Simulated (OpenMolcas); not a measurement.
**C4F6 (SMILES FC(F)(F)C#CC(F)(F)F), step by step**

Wanted: the energy (HF/ANO-RCC-MB), then the energy (CASSCF(2,2)/ANO-RCC-VDZP), then an energy scan (CASPT2(2,2)/ANO-RCC-VDZP), then the energy along one coordinate (SC-NEVPT2(2,2)/ANO-RCC-VDZP), then the energy along one coordinate (MC-PDFT[tPBE](2,2)/ANO-RCC-VDZP) of C4F6. 

Program for the calculation: OpenMolcas 26.06.

## Step 1: Starting point

The species is C4F6 (10 atoms), meant as a singlet with charge 0. SMILES: `FC(F)(F)C#CC(F)(F)F`. Geometry: relaxed at PBE0-D4/def2-TZVP.

Bond lengths: F1–C2 1.332 Å, C2–F3 1.332 Å, C2–F4 1.332 Å, C2–C5 1.467 Å, C5–C6 1.194 Å, C6–C7 1.467 Å, C7–F8 1.332 Å, C7–F9 1.332 Å, C7–F10 1.332 Å. Some angles: F1–C2–F3 108.1°, F1–C2–F4 108.1°, F1–C2–C5 110.8°, F3–C2–F4 108.1°, F3–C2–C5 110.8°, F4–C2–C5 110.8°, C2–C5–C6 180.0°, C5–C6–C7 180.0°, C6–C7–F8 110.8°, C6–C7–F9 110.8°.

## Step 2: A single-point energy at HF/ANO-RCC-MB (DKH2) (run 1)

mol.xyz reads:

```xyz
10

F     -0.457930    -2.575180    -1.070930
C     -0.670720    -1.314450    -1.443270
F     -1.976620    -1.159370    -1.652910
F     -0.038990    -1.111400    -2.597850
C     -0.193560    -0.380760    -0.417380
C      0.194700     0.379780     0.417740
C      0.670770     1.314410     1.443280
F      1.181570     0.656410     2.482260
F     -0.326350     2.077920     1.886260
F      1.617140     2.112640     0.952790
```

step1.input reads:

```
* C4F6 Hartree-Fock

&GATEWAY
 Coord=mol.xyz
 Basis=ANO-RCC-MB
 Group=NoSym

&SEWARD

&SCF
 PrOrbitals=0

&LOCALISATION
 Occupied
 Freeze
 Pipek-Mezey

&LOCALISATION
 FileOrb=$Project.LocOrb
 Virtual
 Pipek-Mezey
```

The run is started by

```console
export MOLCAS_MEM=1860
pymolcas step1.input > step1.log
```

Output:

```text
--- Start Module: gateway ---
[...]
--- Stop Module: gateway /rc=_RC_ALL_IS_WELL_ ---
[...]
      Basis functions           50
[...]
       Convergence after   9 Iterations
[...]
::    Total SCF energy                               -748.1504030999
[...]
      Total spin, S                                     0.0000000000
[...]
      Total electronic charge=   78.000000
      Total            charge=   -0.000000
[...]
      Dipole Moment (debye):
      Origin of the operator (angstrom)=   -0.0001    0.0000   -0.0000
                   X=  1.1797E-03               Y= -1.0195E-03               Z=  3.4535E-04           Total=  1.5970E-03
      Quadrupole Moment (debye*angstrom):
[...]
--- Start Module: localisation ---
[...]
--- Stop Module: localisation /rc=_RC_ALL_IS_WELL_ ---
--- Start Module: localisation ---
[...]
--- Stop Module: localisation /rc=_RC_ALL_IS_WELL_ ---
[...]
```

It took 8.7 s on 1 thread of Arm Neoverse V1, shared host; peak memory 0.41 GiB.

## Step 3: A single-point energy at CASSCF(2,2)/ANO-RCC-VDZP (DKH2, RICD fitting) (run 2)

mol.xyz is that of step 2.

step2.input reads:

```
>>> EXPORT MOLCAS_PRINT=2

&gateway
  coord = mol.xyz
  basis = ANO-RCC-MB
  group = NoSym

&seward

&rasscf
  fileorb = $CurrDir/step1.LocOrb
  alter = 2
  1 18 39
  1 40 49
  spin = 1
  nactel = 2 0 0
  inactive = 38
  ras2 = 2
  orblisting = Nothing
>>> COPY $Project.RunFile RUNFIL1
>>> COPY $Project.RasOrb INPORB

&gateway
  coord = mol.xyz
  basis = ANO-RCC-VDZP
  group = NoSym
  ricd

&seward
>>> COPY $Project.RunFile RUNFIL2

&expbas

&rasscf
  fileorb = $Project.ExpOrb
  spin = 1
  nactel = 2 0 0
  inactive = 38
  ras2 = 2
  orblisting = Nothing
  orbappear = Compact
```

The run is started by

```console
export MOLCAS_MEM=1860
pymolcas step2.input > step2.log
```

Output:

```text
--- Start Module: gateway ---
[...]
--- Stop Module: gateway /rc=_RC_ALL_IS_WELL_ ---
[...]
      Basis functions           50
[...]
      Number of active orbitals                  2
[...]
      Spin quantum number                      0.0
[...]
      Active orbitals                            2
[...]
      Number of CSFs                             3
[...]
      Number of root(s) required                 1
[...]
      Convergence after  8 iterations
[...]
      printout of CI-coefficients larger than  0.05 for root  1
      energy=    -748.162301
      conf/sym  11     Coeff  Weight
             1  20   0.99668 0.99337
             3  02  -0.08144 0.00663
      Natural orbitals and occupation numbers for root  1
      sym 1:   1.986735   0.013265
      ************************************************************************************************************************
      *                                                    Final results                                                     *
[...]
::    RASSCF root number  1 Total energy:   -748.16230105
[...]
      Basis functions          140
[...]
--- Start Module: expbas ---
[...]
--- Stop Module: expbas /rc=_RC_ALL_IS_WELL_ ---
--- Start Module: rasscf ---
[...]
      Convergence after 11 iterations
[...]
      Natural orbitals and occupation numbers for root  1
      sym 1:   1.985835   0.014165
      ************************************************************************************************************************
      *                                                    Final results                                                     *
[...]
::    RASSCF root number  1 Total energy:   -748.90781563
[...]
      Total electronic charge=   78.000000
      Total            charge=   -0.000000
[...]
      Dipole Moment (debye):
      Origin of the operator (angstrom)=   -0.0001    0.0000   -0.0000
                   X=  8.0125E-03               Y=  1.2564E-02               Z=  1.5149E-02           Total=  2.1249E-02
      Quadrupole Moment (debye*angstrom):
[...]
--- Stop Module: rasscf /rc=_RC_ALL_IS_WELL_ ---
[...]
```

Wall time 30 s (1 thread of Arm Neoverse V1, shared host); peak memory 0.41 GiB.

## Step 4: The energy along one coordinate at CASPT2(2,2)/ANO-RCC-VDZP (DKH2, RICD fitting, ipea shift 0.25 Eh, pt2 variant SS) (run 3)

step3.inp reads:

```
>>> COPY $CurrDir/step2.RasOrb $Project.RasOrb
>>> ForEach K in (1, 2, 3, 4, 5, 6, 7, 8, 9)

&gateway
  coord = $CurrDir/point$K.xyz
  basis = ANO-RCC-VDZP
  group = NoSym
  ricd

&seward

&rasscf
  fileorb = $Project.RasOrb
  spin = 1
  nactel = 2 0 0
  inactive = 38
  ras2 = 2
  orblisting = Nothing
  orbappear = Compact

&caspt2
  imaginary = 0.2
  frozen = 10
>>> EndDo
```

The run is started by

```console
export MOLCAS_MEM=1860
pymolcas step3.inp > step3.log
```

Output (excerpt; [...] marks lines left out):

```text
[...]
      Basis functions          140
[...]
      Number of active orbitals                  2
[...]
      Spin quantum number                      0.0
[...]
      Active orbitals                            2
[...]
      Number of CSFs                             3
[...]
      Number of root(s) required                 1
[...]
      Convergence after 10 iterations
[...]
      Natural orbitals and occupation numbers for root  1
      sym 1:   1.991796   0.008204
      ************************************************************************************************************************
      *                                                    Final results                                                     *
[...]
::    RASSCF root number  1 Total energy:   -748.88368586
[...]
      E2 (Variational):          -1.6282424254
[...]
::    CASPT2 Root  1     Total energy:   -750.51192829
[...]
      Convergence after 10 iterations
[...]
      Natural orbitals and occupation numbers for root  1
      sym 1:   1.985831   0.014169
      ************************************************************************************************************************
      *                                                    Final results                                                     *
[...]
      Convergence after 10 iterations
[...]
      Natural orbitals and occupation numbers for root  1
      sym 1:   1.741765   0.258235
      ************************************************************************************************************************
      *                                                    Final results                                                     *
[...]
      Convergence after 11 iterations
[...]
      Natural orbitals and occupation numbers for root  1
      sym 1:   1.468824   0.531176
      ************************************************************************************************************************
      *                                                    Final results                                                     *
[...]
      Convergence after  9 iterations
[...]
::    RASSCF root number  1 Total energy:   -748.72640026
[...]
::    CASPT2 Root  1     Total energy:   -750.33205623
[...]
      Convergence after  7 iterations
[...]
::    RASSCF root number  1 Total energy:   -748.72527780
[...]
      E2 (Variational):          -1.6031028277
[...]
::    CASPT2 Root  1     Total energy:   -750.32838063
[...]
```

Run time: 4.2 min. Hardware: 1 thread of Arm Neoverse V1, shared host; peak memory 0.2 GiB.

The scan, from its lowest point:

| C5–C2 (Å) | energy (kJ/mol) |
| --- | --- |
| 1.320 | 50.0 |
| 1.467 | 0.0 |
| 1.614 | 26.0 |
| 1.834 | 118.9 |
| 2.127 | 256.0 |
| 2.494 | 390.4 |
| 2.934 | 481.9 |
| 3.521 | 522.2 |
| 4.401 | 531.9 |

## Step 5: The energy along one coordinate at SC-NEVPT2(2,2)/ANO-RCC-VDZP (DKH2, RICD fitting, pt2 variant SC-NEVPT2) (run 4)

step4.input reads:

```
* C4F6 NEVPT2
>>> COPY $CurrDir/step2.RasOrb $Project.RasOrb
>>> ForEach K in (1, 2, 3, 4, 5, 6, 7, 8, 9)

&gateway
 coord=$CurrDir/point$K.xyz
 basis=ANO-RCC-VDZP
 group=NoSym
 ricd

&seward

&rasscf
 fileorb=$Project.RasOrb
 spin=1
 nactel=2 0 0
 inactive=38
 ras2=2
 orblisting=Nothing
 orbappear=Compact

&caspt2
 sc-nevpt2
 frozen=10
>>> EndDo
```

The run is started by

```console
export MOLCAS_MEM=1860
pymolcas step4.input > step4.log
```

Output (excerpt; [...] marks lines left out):

```text
[...]
      Basis functions          140
[...]
      Number of active orbitals                  2
[...]
      Spin quantum number                      0.0
[...]
      Active orbitals                            2
[...]
      Number of CSFs                             3
[...]
      Number of root(s) required                 1
[...]
      Convergence after 10 iterations
[...]
      Natural orbitals and occupation numbers for root  1
      sym 1:   1.991796   0.008204
      ************************************************************************************************************************
      *                                                    Final results                                                     *
[...]
::    RASSCF root number  1 Total energy:   -748.88368586
[...]
      E2 (Variational):          -1.6207614653
[...]
::    SC-NEVPT2 Root  1     Total energy:   -750.50439883
[...]
      Convergence after 10 iterations
[...]
      Natural orbitals and occupation numbers for root  1
      sym 1:   1.985831   0.014169
      ************************************************************************************************************************
      *                                                    Final results                                                     *
[...]
      Convergence after 10 iterations
[...]
      Natural orbitals and occupation numbers for root  1
      sym 1:   1.741765   0.258235
      ************************************************************************************************************************
      *                                                    Final results                                                     *
[...]
      Convergence after 11 iterations
[...]
      Natural orbitals and occupation numbers for root  1
      sym 1:   1.468824   0.531176
      ************************************************************************************************************************
      *                                                    Final results                                                     *
[...]
      Convergence after  9 iterations
[...]
::    RASSCF root number  1 Total energy:   -748.72640026
[...]
::    SC-NEVPT2 Root  1     Total energy:   -750.32394432
[...]
      Convergence after  7 iterations
[...]
::    RASSCF root number  1 Total energy:   -748.72527780
[...]
      E2 (Variational):          -1.5955590360
[...]
::    SC-NEVPT2 Root  1     Total energy:   -750.32083684
[...]
```

Run time: 3.6 min. Hardware: 1 thread of Arm Neoverse V1, shared host; peak memory 0.2 GiB.

The scan, from its lowest point:

| C5–C2 (Å) | energy (kJ/mol) |
| --- | --- |
| 1.320 | 51.9 |
| 1.467 | 0.0 |
| 1.614 | 24.2 |
| 1.834 | 115.6 |
| 2.127 | 253.4 |
| 2.494 | 392.3 |
| 2.934 | 486.8 |
| 3.521 | 525.7 |
| 4.401 | 533.8 |

## Step 6: The energy along one coordinate at MC-PDFT[tPBE](2,2)/ANO-RCC-VDZP (DKH2, RICD fitting) (run 5)

step5.inp reads:

```
* C4F6 MC-PDFT
>>> COPY $CurrDir/step2.RasOrb $Project.RasOrb
>>> ForEach K in (1, 2, 3, 4, 5, 6, 7, 8, 9)

&GATEWAY
 COORD=$CurrDir/point$K.xyz
 BASIS=ANO-RCC-VDZP
 GROUP=NoSym
 RICD

&SEWARD

&RASSCF
 FILEORB=$Project.RasOrb
 SPIN=1
 NACTEL=2 0 0
 INACTIVE=38
 RAS2=2
 ORBLISTING=Nothing
 ORBAPPEAR=Compact

&MCPDFT
 KSDFT=T:PBE
>>> EndDo
```

The run is started by

```console
export MOLCAS_MEM=1860
pymolcas step5.inp > step5.log
```

Output (excerpt; [...] marks lines left out):

```text
--- Start Module: gateway ---
[...]
      Basis functions          140
[...]
      Number of active orbitals                  2
[...]
      Spin quantum number                      0.0
[...]
      Active orbitals                            2
[...]
      Number of CSFs                             3
[...]
      Number of root(s) required                 1
[...]
      Convergence after 10 iterations
[...]
      Natural orbitals and occupation numbers for root  1
      sym 1:   1.991796   0.008204
      ************************************************************************************************************************
      *                                                    Final results                                                     *
[...]
::    RASSCF root number  1 Total energy:   -748.88368586
[...]
::    MCPDFT root number  1 Total energy:   -751.48589445
[...]
      Convergence after 10 iterations
[...]
      Natural orbitals and occupation numbers for root  1
      sym 1:   1.985831   0.014169
      ************************************************************************************************************************
      *                                                    Final results                                                     *
[...]
      Convergence after 10 iterations
[...]
      Natural orbitals and occupation numbers for root  1
      sym 1:   1.741765   0.258235
      ************************************************************************************************************************
      *                                                    Final results                                                     *
[...]
      Convergence after 11 iterations
[...]
      Natural orbitals and occupation numbers for root  1
      sym 1:   1.468824   0.531176
      ************************************************************************************************************************
      *                                                    Final results                                                     *
[...]
      Convergence after  9 iterations
[...]
::    RASSCF root number  1 Total energy:   -748.72640026
[...]
::    MCPDFT root number  1 Total energy:   -751.29151118
[...]
      Convergence after  7 iterations
[...]
::    RASSCF root number  1 Total energy:   -748.72527780
[...]
      Total electronic charge=   78.000000
      Total            charge=   -0.000000
[...]
::    MCPDFT root number  1 Total energy:   -751.28864558
[...]
```

It took 3.6 min on 1 thread of Arm Neoverse V1, shared host; peak memory 0.11 GiB.

The scan, from its lowest point:

| C5–C2 (Å) | energy (kJ/mol) |
| --- | --- |
| 1.320 | 48.7 |
| 1.467 | 0.0 |
| 1.614 | 25.0 |
| 1.834 | 116.2 |
| 2.127 | 255.7 |
| 2.494 | 403.2 |
| 2.934 | 512.8 |
| 3.521 | 559.1 |
| 4.401 | 566.6 |

## Step 7: Outcome

```
                                                         quantity          value
                               run 1, HF/ANO-RCC-MB: total energy  -748.15040 Eh
                              run 1, HF/ANO-RCC-MB: dipole moment         0.00 D
                                run 1, HF/ANO-RCC-MB: HOMO energy      -15.49 eV
                                run 1, HF/ANO-RCC-MB: LUMO energy        2.06 eV
                              run 1, HF/ANO-RCC-MB: HOMO–LUMO gap       17.55 eV
                    run 2, CASSCF(2,2)/ANO-RCC-VDZP: total energy  -748.90782 Eh
  run 2, CASSCF(2,2)/ANO-RCC-VDZP: dipole moment (CASSCF density)         0.02 D
       run 3, CASPT2(2,2)/ANO-RCC-VDZP: lowest energy of the scan  -750.53097 Eh
    run 4, SC-NEVPT2(2,2)/ANO-RCC-VDZP: lowest energy of the scan  -750.52417 Eh
run 5, MC-PDFT[tPBE](2,2)/ANO-RCC-VDZP: lowest energy of the scan  -751.50446 Eh
```

Mulliken charges (run 1, HF/ANO-RCC-MB) run from -0.27 on F1 to +0.79 on C2. Mulliken charges (run 2, CASSCF(2,2)/ANO-RCC-VDZP) run from -0.27 on F1 to +0.80 on C2.
